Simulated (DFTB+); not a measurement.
# [C2H2Cl4CoS2]3− (SMILES [Cl][Co-3]1([Cl])([Cl])([Cl])[S]C=C[S]1): a chain of runs

Aim: a structure relaxation (GFN2-xTB), then a geometry optimisation, then a structure relaxation, then a geometry optimisation, then a geometry optimisation of [C2H2Cl4CoS2]3−. The setting varied is the optimiser. 

The results are computed with DFTB+ 25.1.

## (1) Starting point

The species is [C2H2Cl4CoS2]3− (11 atoms), meant as a singlet with charge -3. SMILES: `[Cl][Co-3]1([Cl])([Cl])([Cl])[S]C=C[S]1`. The shape comes from GFN2-xTB, which is rough for such elements, and wasn't checked as a minimum. The run starts from this shape.

Bond lengths: Co1–Cl2 2.273 Å, Co1–Cl3 2.272 Å, Co1–S4 2.277 Å, S4–C5 1.752 Å, C5–C6 1.330 Å, Co1–S7 2.277 Å, C6–S7 1.752 Å, Co1–Cl10 2.356 Å, Co1–Cl11 2.356 Å, C5–H8 1.076 Å, C6–H9 1.076 Å. Some angles: Cl2–Co1–Cl3 179.6°, Cl2–Co1–S4 89.9°, Cl2–Co1–S7 89.9°, Cl2–Co1–Cl10 90.1°, Cl2–Co1–Cl11 90.1°, Cl3–Co1–S4 89.9°, Cl3–Co1–S7 89.8°, Cl3–Co1–Cl10 90.1°, Cl3–Co1–Cl11 90.2°, S4–Co1–S7 90.1°.

## (2) A geometry optimisation at GFN2-xTB (run 1)

File geo.xyz:

```xyz
11

Co    -0.906770    -0.897920    -0.000860
Cl    -0.907770    -0.892910     2.272010
Cl    -0.895830    -0.891660    -2.272490
S      1.370060    -0.910100     0.005370
C      1.752390     0.799960     0.002960
C      0.816830     1.744630     0.000530
S     -0.896840     1.379420    -0.000600
H      2.810320     0.995480     0.002780
H      1.023040     2.800470    -0.001880
Cl    -3.262140    -0.873750    -0.006990
Cl    -0.903290    -3.253630    -0.000820
```

File dftb_in.hsd:

```
# GFN2-XTB geometry optimisation
Geometry = xyzFormat {
  <<< "geo.xyz"
}

Driver = GeometryOptimisation {
  Optimiser = Rational {}
  MaxSteps = 100
  Convergence = {
    GradElem = 0.001
  }
  AppendGeometries = Yes
}

Hamiltonian = xTB {
  Method = "GFN2-xTB"
  Charge = -3
  Filling = Fermi {
    Temperature [Kelvin] = 300
  }
}

Analysis = {
  PrintForces = Yes
}

Options = {
  WriteResultsTag = Yes
}

ParserOptions = {
  ParserVersion = 14
}
```

The run is started by

```console
$ dftb+ > output.log
```

What it wrote:

```text
|  DFTB+ development version (commit: a23bfb2)

Reading input file 'dftb_in.hsd'
Parser version: 14

--------------------------------------------------------------------------------

Processed input in HSD format written to 'dftb_pin.hsd'

Starting initialization...
--------------------------------------------------------------------------------
WARNING!
-> Dipole printed for a charged system : origin dependent quantity
OpenMP threads:              1
Chosen random seed:          10051993
Current stacksize:           unlimited
Mode:                        Geometry optimisation relaxation
Self consistent charges:     Yes
SCC-tolerance:                 0.100000E-04
Max. scc iterations:                    100
Shell resolved Hubbard:      Yes
Spin polarisation:           No
Nr. of up electrons:            31.000000
Nr. of down electrons:          31.000000
Periodic boundaries:         No
Electronic solver:           Relatively robust
Mixer:                       Broyden mixer
Mixing parameter:                  0.200000
Nr. of chrg. vec. in memory:            100
Max. SCC-cycles:                        100
Max. nr. of geometry steps:             100
tblite library version:      0.3.0
-> parametrization:          GFN2-xTB
-> repulsion:                Yes
-> dispersion:               Yes
-> halogen bonding:          No
-> electrostatics:           Yes
   -> isotropic:             Yes
   -> anisotropic:           Yes
   -> third-order:           Yes
Electronic temperature:              0.950045E-03 H      0.258520E-01 eV
Initial charges:             Set automatically (system chrg:  -0.300E+01)
Included shells:            Co:  d, s, p
                            Cl:  s, p, d
                             S:  s, p, d
                             C:  s, p
                             H:  s
Extra options:
                             Mulliken analysis
                             Force calculation
Force type                   original

--------------------------------------------------------------------------------

***  Geometry step: 0

 iSCC Total electronic   Diff electronic      SCC error
    1   -0.33800713E+02    0.00000000E+00    0.13243857E+01
    2   -0.34095129E+02   -0.33800713E+02    0.62806306E+00
    3   -0.34139859E+02   -0.29441596E+00    0.12314865E+01
[... 17 lines of this table left out ...]
   21   -0.34285516E+02   -0.96042029E-07    0.85161113E-05

Total Energy:                      -34.1942120166 H         -930.4719 eV
Extrapolated to 0K:                -34.1942120183 H         -930.4719 eV
Total Mermin free energy:          -34.1942120200 H         -930.4719 eV
Force related energy:              -34.1942120200 H         -930.4719 eV

total energy  -3.4194212E+01 H       energy change -3.4194212E+01 H
gradient norm  3.0772194E-02 H/a0    max. gradient  1.2299908E-02 H/a0
step length    0.0000000E+00 a0      max. step      0.0000000E+00 a0

--------------------------------------------------------------------------------

***  Geometry step: 1

 iSCC Total electronic   Diff electronic      SCC error
    1   -0.34283958E+02    0.00000000E+00    0.84104924E-02
    2   -0.34283976E+02    0.15580396E-02    0.72954547E-02
    3   -0.34283988E+02   -0.17419379E-04    0.32801226E-02
[... 9 lines of this table left out ...]
   13   -0.34283881E+02    0.79597700E-06    0.65184190E-05

Total Energy:                      -34.1949660442 H         -930.4924 eV
Extrapolated to 0K:                -34.1949660467 H         -930.4924 eV
Total Mermin free energy:          -34.1949660492 H         -930.4924 eV
Force related energy:              -34.1949660492 H         -930.4924 eV

total energy  -3.4194966E+01 H       energy change -7.5402918E-04 H
gradient norm  2.0005964E-02 H/a0    max. gradient  8.4771082E-03 H/a0
step length    3.0772194E-02 a0      max. step      1.2299908E-02 a0

--------------------------------------------------------------------------------

***  Geometry step: 2

 iSCC Total electronic   Diff electronic      SCC error
    1   -0.34282633E+02    0.00000000E+00    0.12489227E-01
    2   -0.34282608E+02    0.12488307E-02    0.10992292E-01
    3   -0.34282497E+02    0.24531543E-04    0.64212977E-02
[... 10 lines of this table left out ...]
   14   -0.34282336E+02    0.39257011E-05    0.64310522E-05

Total Energy:                      -34.1957385985 H         -930.5134 eV
Extrapolated to 0K:                -34.1957386035 H         -930.5134 eV
Total Mermin free energy:          -34.1957386085 H         -930.5134 eV
Force related energy:              -34.1957386085 H         -930.5134 eV

total energy  -3.4195739E+01 H       energy change -7.7255925E-04 H
gradient norm  1.6756749E-02 H/a0    max. gradient  5.2940213E-03 H/a0
step length    6.1218226E-02 a0      max. step      2.5073574E-02 a0

--------------------------------------------------------------------------------

***  Geometry step: 3

 iSCC Total electronic   Diff electronic      SCC error
    1   -0.34282193E+02    0.00000000E+00    0.87321486E-02
    2   -0.34282124E+02    0.14306024E-03    0.59807310E-02
    3   -0.34282026E+02    0.68567224E-04    0.35141535E-02
[... 9 lines of this table left out ...]
   13   -0.34281919E+02   -0.22817905E-05    0.71415831E-05

Total Energy:                      -34.1961393309 H         -930.5243 eV
Extrapolated to 0K:                -34.1961393384 H         -930.5243 eV
Total Mermin free energy:          -34.1961393460 H         -930.5243 eV
Force related energy:              -34.1961393460 H         -930.5243 eV

total energy  -3.4196139E+01 H       energy change -4.0073752E-04 H
gradient norm  1.7377959E-02 H/a0    max. gradient  7.0196604E-03 H/a0
step length    4.3441540E-02 a0      max. step      1.9623908E-02 a0

--------------------------------------------------------------------------------

***  Geometry step: 4

 iSCC Total electronic   Diff electronic      SCC error
    1   -0.34282537E+02    0.00000000E+00    0.19690498E-01
    2   -0.34282358E+02   -0.61762632E-03    0.14083520E-01
    3   -0.34282132E+02    0.17906406E-03    0.95846870E-02
[... 9 lines of this table left out ...]
   13   -0.34281895E+02   -0.70443332E-05    0.77648118E-05

Total Energy:                      -34.1967675067 H         -930.5414 eV
Extrapolated to 0K:                -34.1967675221 H         -930.5414 eV
Total Mermin free energy:          -34.1967675374 H         -930.5414 eV
Force related energy:              -34.1967675374 H         -930.5414 eV

total energy  -3.4196768E+01 H       energy change -6.2819144E-04 H
gradient norm  1.2082508E-02 H/a0    max. gradient  4.9367826E-03 H/a0
step length    9.3630794E-02 a0      max. step      4.1878500E-02 a0

--------------------------------------------------------------------------------

***  Geometry step: 5

 iSCC Total electronic   Diff electronic      SCC error
    1   -0.34282621E+02    0.00000000E+00    0.85770822E-02
    2   -0.34282511E+02   -0.72609543E-03    0.64336635E-02
    3   -0.34282391E+02    0.11032194E-03    0.46749214E-02
[... 9 lines of this table left out ...]
   13   -0.34282284E+02   -0.33667575E-05    0.73887168E-05

Total Energy:                      -34.1969343295 H         -930.5459 eV
Extrapolated to 0K:                -34.1969343486 H         -930.5459 eV
Total Mermin free energy:          -34.1969343677 H         -930.5459 eV
Force related energy:              -34.1969343677 H         -930.5459 eV

total energy  -3.4196934E+01 H       energy change -1.6683022E-04 H
gradient norm  6.3691840E-03 H/a0    max. gradient  2.1753599E-03 H/a0
step length    4.2511816E-02 a0      max. step      1.8086175E-02 a0

--------------------------------------------------------------------------------

***  Geometry step: 6

 iSCC Total electronic   Diff electronic      SCC error
    1   -0.34282828E+02    0.00000000E+00    0.29495578E-02
    2   -0.34282788E+02   -0.54383692E-03    0.24340253E-02
    3   -0.34282721E+02    0.40156380E-04    0.13218720E-02
[... 6 lines of this table left out ...]
   10   -0.34282691E+02    0.23605989E-05    0.79106653E-05

Total Energy:                      -34.1969860641 H         -930.5473 eV
Extrapolated to 0K:                -34.1969860838 H         -930.5473 eV
Total Mermin free energy:          -34.1969861034 H         -930.5473 eV
Force related energy:              -34.1969861034 H         -930.5473 eV

total energy  -3.4196986E+01 H       energy change -5.1735736E-05 H
gradient norm  5.1203057E-03 H/a0    max. gradient  2.2564821E-03 H/a0
step length    1.5327745E-02 a0      max. step      5.2906014E-03 a0

--------------------------------------------------------------------------------

***  Geometry step: 7

 iSCC Total electronic   Diff electronic      SCC error
    1   -0.34283267E+02    0.00000000E+00    0.27814775E-02
    2   -0.34283240E+02   -0.57623082E-03    0.23314614E-02
    3   -0.34283178E+02    0.27495958E-04    0.12250599E-02
[... 8 lines of this table left out ...]
   12   -0.34283122E+02   -0.40785004E-07    0.46359695E-05

Total Energy:                      -34.1970392163 H         -930.5488 eV
Extrapolated to 0K:                -34.1970392367 H         -930.5488 eV
Total Mermin free energy:          -34.1970392570 H         -930.5488 eV
Force related energy:              -34.1970392570 H         -930.5488 eV

total energy  -3.4197039E+01 H       energy change -5.3153642E-05 H
gradient norm  5.8850635E-03 H/a0    max. gradient  2.1522747E-03 H/a0
step length    1.7681350E-02 a0      max. step      7.8553476E-03 a0

--------------------------------------------------------------------------------

***  Geometry step: 8

 iSCC Total electronic   Diff electronic      SCC error
    1   -0.34283737E+02    0.00000000E+00    0.32359720E-02
    2   -0.34283714E+02   -0.61539829E-03    0.26200824E-02
    3   -0.34283681E+02    0.23178575E-04    0.19250476E-02
[... 8 lines of this table left out ...]
   12   -0.34283521E+02   -0.75266882E-06    0.50254211E-05

Total Energy:                      -34.1971133876 H         -930.5508 eV
Extrapolated to 0K:                -34.1971134104 H         -930.5508 eV
Total Mermin free energy:          -34.1971134333 H         -930.5508 eV
Force related energy:              -34.1971134333 H         -930.5508 eV

total energy  -3.4197113E+01 H       energy change -7.4176272E-05 H
gradient norm  6.6815274E-03 H/a0    max. gradient  2.9555350E-03 H/a0
step length    3.0198902E-02 a0      max. step      1.4589053E-02 a0

--------------------------------------------------------------------------------

***  Geometry step: 9

 iSCC Total electronic   Diff electronic      SCC error
    1   -0.34283733E+02    0.00000000E+00    0.37480419E-02
    2   -0.34283726E+02   -0.21237775E-03    0.30151186E-02
    3   -0.34283704E+02    0.74181439E-05    0.21758896E-02
[... 9 lines of this table left out ...]
   13   -0.34283538E+02   -0.16599946E-06    0.56061961E-05

Total Energy:                      -34.1971724191 H         -930.5524 eV
Extrapolated to 0K:                -34.1971724467 H         -930.5524 eV
Total Mermin free energy:          -34.1971724742 H         -930.5524 eV
Force related energy:              -34.1971724742 H         -930.5524 eV

total energy  -3.4197172E+01 H       energy change -5.9040938E-05 H
gradient norm  4.9792486E-03 H/a0    max. gradient  2.0697814E-03 H/a0
step length    3.1783744E-02 a0      max. step      1.6102006E-02 a0

--------------------------------------------------------------------------------

***  Geometry step: 10

 iSCC Total electronic   Diff electronic      SCC error
    1   -0.34283378E+02    0.00000000E+00    0.20849820E-02
    2   -0.34283384E+02    0.15985934E-03    0.16688441E-02
    3   -0.34283382E+02   -0.62730028E-05    0.67422035E-03
[... 6 lines of this table left out ...]
   10   -0.34283316E+02   -0.47797799E-06    0.76260453E-05

Total Energy:                      -34.1971970319 H         -930.5531 eV
Extrapolated to 0K:                -34.1971970635 H         -930.5531 eV
Total Mermin free energy:          -34.1971970952 H         -930.5531 eV
Force related energy:              -34.1971970952 H         -930.5531 eV

total energy  -3.4197197E+01 H       energy change -2.4620931E-05 H
gradient norm  2.5749793E-03 H/a0    max. gradient  8.4908369E-04 H/a0
step length    1.6309470E-02 a0      max. step      8.4746251E-03 a0

Geometry converged

--------------------------------------------------------------------------------
--------------------------------------------------------------------------------
Pre-SCC initialisation                 +       0.07 (  9.9%)       0.07 (  8.7%)
SCC                                    +       0.49 ( 70.5%)       0.58 ( 73.1%)
Post-SCC processing                    +       0.13 ( 19.2%)       0.14 ( 17.7%)
--------------------------------------------------------------------------------
Missing                                +       0.00 (  0.4%)       0.00 (  0.4%)
Total                                  =       0.70 (100.0%)       0.79 (100.0%)
--------------------------------------------------------------------------------
```

detailed.out:

```text
Fermi distribution function

Geometry optimization step: 10

********************************************************************************
 iSCC Total electronic   Diff electronic      SCC error
   10   -0.34283316E+02   -0.47797799E-06    0.76260453E-05
********************************************************************************

 Total charge:    -3.00000008

 Atomic gross charges (e)
 Atom           Charge
    1       0.43674055
    2      -0.60451778
    3      -0.60444792
    4      -0.46978037
    5       0.01946098
    6       0.01949008
    7      -0.46985022
    8      -0.06137047
    9      -0.06137248
   10      -0.60221941
   11      -0.60213303

Nr. of electrons (up):     62.00000008
Atom populations (up)
 Atom       Population
    1       8.56325945
    2       7.60451778
    3       7.60444792
    4       6.46978037
    5       3.98053902
    6       3.98050992
    7       6.46985022
    8       1.06137047
    9       1.06137248
   10       7.60221941
   11       7.60213303

l-shell populations (up)
 Atom Sh.   l       Population
    1   1   2       7.20515124
    1   2   0       0.45894419
    1   3   1       0.89916403
    2   1   0       1.91724064
    2   2   1       5.66321295
    2   3   2       0.02406419
    3   1   0       1.91723651
    3   2   1       5.66316366
    3   3   2       0.02404775
    4   1   0       1.90257561
    4   2   1       4.52104374
    4   3   2       0.04616102
    5   1   0       1.06273320
    5   2   1       2.91780582
    6   1   0       1.06271634
    6   2   1       2.91779359
    7   1   0       1.90259768
    7   2   1       4.52112905
    7   3   2       0.04612350
    8   1   0       1.06137047
    9   1   0       1.06137248
   10   1   0       1.90903918
   10   2   1       5.66484962
   10   3   2       0.02833062
   11   1   0       1.90903030
   11   2   1       5.66476516
   11   3   2       0.02833757

Orbital populations (up)
 Atom Sh.   l   m       Population  Label
    1   1   2  -2       0.57166782  d_xy
    1   1   2  -1       1.99395922  d_yz
    1   1   2   0       1.99398519  d_z2
    1   1   2   1       0.65946127  d_xz
    1   1   2   2       1.98607773  d_x2-y2
    1   2   0   0       0.45894419  s
    1   3   1  -1       0.29761501  p_y
    1   3   1   0       0.30398780  p_z
    1   3   1   1       0.29756122  p_x
    2   1   0   0       1.91724064  s
    2   2   1  -1       1.97511774  p_y
    2   2   1   0       1.71295270  p_z
    2   2   1   1       1.97514251  p_x
    2   3   2  -2       0.00548436  d_xy
    2   3   2  -1       0.00915353  d_yz
    2   3   2   0       0.00915163  d_z2
    2   3   2   1       0.00015308  d_xz
    2   3   2   2       0.00012158  d_x2-y2
    3   1   0   0       1.91723651  s
    3   2   1  -1       1.97511133  p_y
    3   2   1   0       1.71296996  p_z
    3   2   1   1       1.97508237  p_x
    3   3   2  -2       0.00548000  d_xy
    3   3   2  -1       0.00913758  d_yz
    3   3   2   0       0.00913802  d_z2
    3   3   2   1       0.00016176  d_xz
    3   3   2   2       0.00013041  d_x2-y2
    4   1   0   0       1.90257561  s
    4   2   1  -1       1.14384910  p_y
    4   2   1   0       1.83157440  p_z
    4   2   1   1       1.54562024  p_x
    4   3   2  -2       0.00392151  d_xy
    4   3   2  -1       0.00696489  d_yz
    4   3   2   0       0.01848596  d_z2
    4   3   2   1       0.00709814  d_xz
    4   3   2   2       0.00969052  d_x2-y2
    5   1   0   0       1.06273320  s
    5   2   1  -1       0.87649318  p_y
    5   2   1   0       1.13458503  p_z
    5   2   1   1       0.90672761  p_x
    6   1   0   0       1.06271634  s
    6   2   1  -1       0.90721113  p_y
    6   2   1   0       1.13456537  p_z
    6   2   1   1       0.87601709  p_x
    7   1   0   0       1.90259768  s
    7   2   1  -1       1.54786273  p_y
    7   2   1   0       1.83156456  p_z
    7   2   1   1       1.14170176  p_x
    7   3   2  -2       0.00391512  d_xy
    7   3   2  -1       0.01852658  d_yz
    7   3   2   0       0.00691570  d_z2
    7   3   2   1       0.00746521  d_xz
    7   3   2   2       0.00930090  d_x2-y2
    8   1   0   0       1.06137047  s
    9   1   0   0       1.06137248  s
   10   1   0   0       1.90903918  s
   10   2   1  -1       1.97251595  p_y
   10   2   1   0       1.97589703  p_z
   10   2   1   1       1.71643664  p_x
   10   3   2  -2       0.00182551  d_xy
   10   3   2  -1       0.01048638  d_yz
   10   3   2   0       0.00000964  d_z2
   10   3   2   1       0.00552781  d_xz
   10   3   2   2       0.01048127  d_x2-y2
   11   1   0   0       1.90903030  s
   11   2   1  -1       1.71628003  p_y
   11   2   1   0       1.97589280  p_z
   11   2   1   1       1.97259233  p_x
   11   3   2  -2       0.00182583  d_xy
   11   3   2  -1       0.00000674  d_yz
   11   3   2   0       0.01049203  d_z2
   11   3   2   1       0.00551898  d_xz
   11   3   2   2       0.01049398  d_x2-y2

Fermi level:                         0.0672502179 H            1.8300 eV
Band energy:                        -7.6739906549 H         -208.8199 eV
TS:                                  0.0000000633 H            0.0000 eV
Band free energy (E-TS):            -7.6739907182 H         -208.8199 eV
Extrapolated E(0K):                 -7.6739906865 H         -208.8199 eV
Input / Output electrons (q):     62.0000000780     62.0000000780

Energy H0:                         -34.9274915576 H         -950.4254 eV
Energy SCC:                          0.6441759442 H           17.5289 eV
Total Electronic energy:           -34.2833156134 H         -932.8965 eV
Repulsive energy:                    0.1089028155 H            2.9634 eV
Total energy:                      -34.1971970319 H         -930.5531 eV
Extrapolated to 0:                 -34.1971970635 H         -930.5531 eV
Total Mermin free energy:          -34.1971970952 H         -930.5531 eV
Force related energy:              -34.1971970952 H         -930.5531 eV

Non-constrained calculation

SCC converged

Full geometry written in geo_end.{xyz|gen}

Total Forces
    1     -0.000824453060     -0.000806843655     -0.000000328520
    2     -0.000269635792     -0.000276209329     -0.000773319355
    3     -0.000270388486     -0.000280331514      0.000771897525
    4     -0.000009727763      0.000849083692     -0.000007771845
    5     -0.000123337572     -0.000390569316      0.000005291260
    6     -0.000365776479     -0.000120108866      0.000006054132
    7      0.000835362024     -0.000032376932     -0.000004231296
    8      0.000489884545      0.000404740491     -0.000001737681
    9      0.000402179629      0.000507509462      0.000000473509
   10      0.000623253307     -0.000479528948      0.000004843856
   11     -0.000487360354      0.000624634915     -0.000001171584

Maximal derivative component:        0.849084E-03 au

Warning: dipole moment is not defined absolutely!
Dipole moment:    5.76406221    5.70814776    0.00415989 au
Dipole moment:   14.65078596   14.50866558    0.01057339 Debye

Geometry converged
```

Wall time 0.85 s (1 thread of Intel Xeon at 2.70GHz, shared host).

Step by step:

| step | energy from the first frame kept (eV) |
| --- | --- |
| 0 | 0.0000 |
| 1 | -0.0205 |
| 2 | -0.0415 |
| 3 | -0.0524 |
| 4 | -0.0695 |
| 5 | -0.0741 |
| 6 | -0.0755 |
| 7 | -0.0769 |
| 8 | -0.0790 |
| 9 | -0.0806 |
| 10 | -0.0812 |

After the run. Bond lengths: Co1–Cl2 2.314 Å, Co1–Cl3 2.314 Å, Co1–S4 2.397 Å, S4–C5 1.736 Å, C5–C6 1.337 Å, Co1–S7 2.398 Å, C6–S7 1.736 Å, Co1–Cl10 2.326 Å, Co1–Cl11 2.326 Å, C5–H8 1.090 Å, C6–H9 1.090 Å. Some angles: Cl2–Co1–Cl3 177.0°, Cl2–Co1–S4 88.9°, Cl2–Co1–S7 88.9°, Cl2–Co1–Cl10 91.0°, Cl2–Co1–Cl11 91.0°, Cl3–Co1–S4 88.9°, Cl3–Co1–S7 88.9°, Cl3–Co1–Cl10 91.0°, Cl3–Co1–Cl11 91.0°, S4–Co1–S7 88.4°.

(Part 1 of 4 ends here.)
